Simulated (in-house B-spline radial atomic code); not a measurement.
# Cr⁶⁺: excited configurations

How much energy does it take to promote electrons of Cr⁶⁺ to other shells? Each configuration is solved by itself and compared with the reference.

Program: in-house B-spline radial atomic code version 1. Level of theory: Dirac-Hartree-Fock, average of configuration, Fermi nucleus, basis-set limit. These are calculated values, not measurements, unless marked.

## Step 1: Starting point

* element: chromium (Z = 24)
* charge: +6
* electrons: 18
* configuration: [Ne] 3s2 3p6
* Hamiltonian: Dirac-Coulomb
* nucleus: Fermi, rms radius 3.645 fm

The outer shells:

[Ne] 3s2 3p6
```
[Ne] core
3s [↑↓]
3p [↑↓][↑↓][↑↓]
```

The run's settings:

```ini
Z = 24
electrons = 18.0
configuration = [Ne] 3s2 3p6
hamiltonian = dirac
method = hf
spin_polarised = False
nucleus = fermi
rms_radius = 3.6452
mass_number = 52
atomic_mass = 51.940504714
speed_of_light = 137.035999084
```

From the earlier run of the reference: total energy -1040.364995 hartree. Levels, eight at most:

```tsv
orbital	occupation	energy (eV)	<r> (bohr)
1s1/2	2	-6160.60	0.06352
2s1/2	2	-843.19	0.2906
2p1/2	2	-729.85	0.2566
2p3/2	4	-721.05	0.2593
3s1/2	2	-198.21	0.8453
3p1/2	2	-161.41	0.8720
3p3/2	4	-160.11	0.8780
```

## Step 2: Configuration [Ne] 3s1 3p5 4f1 5p1

The settings differ from step 1 so:

```diff
@@ -2,3 +2,3 @@
 electrons = 18.0
-configuration = [Ne] 3s2 3p6
+configuration = [Ne] 3s1 3p5 4f1 5p1
 hamiltonian = dirac
```

Results of the run (chosen fields of its result record, rounded):

```text
{
  "status": "converged",
  "iterations": 8,
  "energy [hartree]": {"total": -1029.8876725, "kinetic": 1042.93659435, "nuclear": -2367.08355732, "coulomb": 335.765666713, "exact_exchange": -41.5063762409},
  "breit [hartree]": {"gaunt": 0.3872627, "retardation": -0.03319697, "frequency_dependence": -0.0008052111},
  "qed [hartree]": {"self_energy": 0.2564179, "uehling": -0.0207419, "wichmann_kroll": 0.000108561},
  "recoil [hartree]": 0.008620769,
  "total_with_corrections [hartree]": -1029.2900066,
  "orbitals [hartree, bohr; first row names the columns]": [
    ["name", "occ", "eps", "<r>"],
    ["1s1/2", 2.0, -228.05917, 0.063514],
    ["2s1/2", 2.0, -32.449734, 0.29046],
    ["2p1/2", 2.0, -28.331701, 0.25626],
    ["2p3/2", 4.0, -28.006657, 0.25899],
    ["3s1/2", 1.0, -8.3296741, 0.81698],
    ["3p1/2", 1.6667, -6.9114048, 0.83425],
    ["3p3/2", 3.3333, -6.8595446, 0.83963],
    ["4f5/2", 0.42857, -1.7690128, 2.1639],
    ["4f7/2", 0.57143, -1.7689328, 2.1641],
    ["5p1/2", 0.33333, -1.4408555, 3.5566],
    ["5p3/2", 0.66667, -1.4361818, 3.5686]
  ],
  "sum_r [bohr^k]": {"-1": 98.62859, "1": 12.9912, "2": 24.99439},
  "energy_minus_base [hartree]": 10.4773224,
  "energy_minus_base_with_corrections [hartree]": 10.4722125
}
```

Wall time 1.6 s (1 thread, shared host).

energy_minus_base is the energy less that of the reference run.

Radial density 4πr²n(r) and radial functions P(r) = rR(r):

```tsv
r (bohr)	4πr²n	3p3/2	4f7/2	5p3/2
0.00525	2.686	0.0046	0.0000	0.0014
0.00791	5.301	0.0101	0.0000	0.0030
0.0119	9.791	0.0217	0.0000	0.0065
0.0179	16.44	0.0456	0.0000	0.0137
0.0270	24.03	0.0928	0.0000	0.0279
0.0406	28.63	0.1781	0.0000	0.0536
0.0612	26.62	0.3165	0.0001	0.0950
0.0921	22.24	0.4960	0.0005	0.1479
0.139	25.96	0.6363	0.0022	0.1864
0.209	31.24	0.5531	0.0083	0.1514
0.314	20.50	0.0659	0.0284	-0.0106
0.473	8.623	-0.7187	0.0869	-0.2365
0.712	9.264	-1.1974	0.2240	-0.2488
1.07	5.111	-0.9058	0.4626	0.1424
1.61	1.211	-0.3069	0.7063	0.4286
2.43	0.4635	-0.0348	0.6606	-0.1406
3.66	0.5178	-0.0010	0.2848	-0.6607
5.51	0.07303	-0.0001	0.0386	-0.2686
8.30	0.0002859	0.0000	0.0009	-0.0170
12.5	7.670e-09	0.0000	0.0000	-0.0001
```

Clear maxima of the radial density (full grid of the record): 0.041, 0.21, 0.71, 3.7 bohr.

## Step 3: Run with [He] 2s2 2p5 3s2 3p5 3d1 5f1

The settings differ from step 2 so:

```diff
@@ -2,3 +2,3 @@
 electrons = 18.0
-configuration = [Ne] 3s1 3p5 4f1 5p1
+configuration = [He] 2s2 2p5 3s2 3p5 3d1 5f1
 hamiltonian = dirac
```

Results of the run:

```text
{
  "status": "converged",
  "iterations": 13,
  "energy [hartree]": {"total": -1013.50169382, "kinetic": 1026.54607689, "nuclear": -2326.46165829, "coulomb": 325.473514556, "exact_exchange": -39.0596269767},
  "breit [hartree]": {"gaunt": 0.3676995, "retardation": -0.03058673, "frequency_dependence": -0.0006916419},
  "qed [hartree]": {"self_energy": 0.2589844, "uehling": -0.02095668, "wichmann_kroll": 0.0001096785},
  "recoil [hartree]": 0.008623824,
  "total_with_corrections [hartree]": -1012.91851141,
  "orbitals [hartree, bohr; first row names the columns]": [
    ["name", "occ", "eps", "<r>"],
    ["1s1/2", 2.0, -229.78637, 0.063444],
    ["2s1/2", 2.0, -32.981112, 0.28677],
    ["2p1/2", 1.6667, -28.123666, 0.24552],
    ["2p3/2", 3.3333, -27.792988, 0.24816],
    ["3s1/2", 2.0, -8.1170886, 0.81274],
    ["3p1/2", 1.6667, -7.9810941, 0.83076],
    ["3p3/2", 3.3333, -7.9240127, 0.83618],
    ["3d3/2", 0.4, -5.0812542, 0.81644],
    ["3d5/2", 0.6, -5.074025, 0.81795],
    ["5f5/2", 0.42857, -1.0104877, 4.2919],
    ["5f7/2", 0.57143, -1.0104619, 4.2922]
  ],
  "sum_r [bohr^k]": {"-1": 96.93602, "1": 12.8436, "2": 27.93307},
  "energy_minus_base [hartree]": 26.8633011,
  "energy_minus_base_with_corrections [hartree]": 26.8437077
}
```

Run time: 2.9 s. Hardware: 1 thread, shared host.

## Step 4: Configuration [He] 2s2 2p5 3s1 3p6 4d1 5d1

The settings differ from step 3 so:

```diff
@@ -2,3 +2,3 @@
 electrons = 18.0
-configuration = [He] 2s2 2p5 3s2 3p5 3d1 5f1
+configuration = [He] 2s2 2p5 3s1 3p6 4d1 5d1
 hamiltonian = dirac
```

Results of the run:

```text
{
  "status": "converged",
  "warnings": ["restarted with heavier damping"],
  "iterations": 24,
  "energy [hartree]": {"total": -1009.40469443, "kinetic": 1022.36020095, "nuclear": -2310.13247875, "coulomb": 316.763240886, "exact_exchange": -38.3956575156},
  "breit [hartree]": {"gaunt": 0.3689012, "retardation": -0.03097045, "frequency_dependence": -0.0007290318},
  "qed [hartree]": {"self_energy": 0.2571957, "uehling": -0.02081034, "wichmann_kroll": 0.0001089157},
  "recoil [hartree]": 0.008561557,
  "total_with_corrections [hartree]": -1008.8224369,
  "orbitals [hartree, bohr; first row names the columns]": [
    ["name", "occ", "eps", "<r>"],
    ["1s1/2", 2.0, -230.36239, 0.063455],
    ["2s1/2", 2.0, -33.569934, 0.28722],
    ["2p1/2", 1.6667, -29.843999, 0.25483],
    ["2p3/2", 3.3333, -29.509393, 0.25753],
    ["3s1/2", 1.0, -8.6797886, 0.79873],
    ["3p1/2", 2.0, -7.1883451, 0.80911],
    ["3p3/2", 4.0, -7.1325316, 0.81438],
    ["4d3/2", 0.4, -2.1054328, 1.9017],
    ["4d5/2", 0.6, -2.1036208, 1.9032],
    ["5d3/2", 0.4, -1.3772658, 4.0265],
    ["5d5/2", 0.6, -1.3765977, 4.029]
  ],
  "sum_r [bohr^k]": {"-1": 96.25563, "1": 13.58956, "2": 27.56058},
  "energy_minus_base [hartree]": 30.9603005,
  "energy_minus_base_with_corrections [hartree]": 30.9397822
}
```

Wall time 15 s (1 thread, shared host).

## Step 5: All configurations in order

| net move | configuration | energy above the reference (eV) | with Breit, QED, recoil (eV) | largest <r> (bohr) |
| --- | --- | --- | --- | --- |
| 3p, 3s → 4f, 5p | [Ne] 3s1 3p5 4f1 5p1 | 285.10 | 284.96 | 3.57 |
| 2p, 3p → 3d, 5f | [He] 2s2 2p5 3s2 3p5 3d1 5f1 | 730.99 | 730.45 | 4.29 |
| 2p, 3s → 4d, 5d | [He] 2s2 2p5 3s1 3p6 4d1 5d1 | 842.47 | 841.91 | 4.03 |

The energies run from 285.10 eV (3p, 3s → 4f, 5p) to 842.47 eV (2p, 3s → 4d, 5d). 3 of them lie more than 2 % above the ionisation threshold that Koopmans' theorem gives (160.11 eV), where such states can decay by emitting an electron. Two partly filled shells share a symmetry and can mix in the average, which may lower the energy, for: 3p, 3s → 4f, 5p; 2p, 3p → 3d, 5f; 2p, 3s → 4d, 5d. These are averages over configurations, without correlation, not spectroscopic levels.
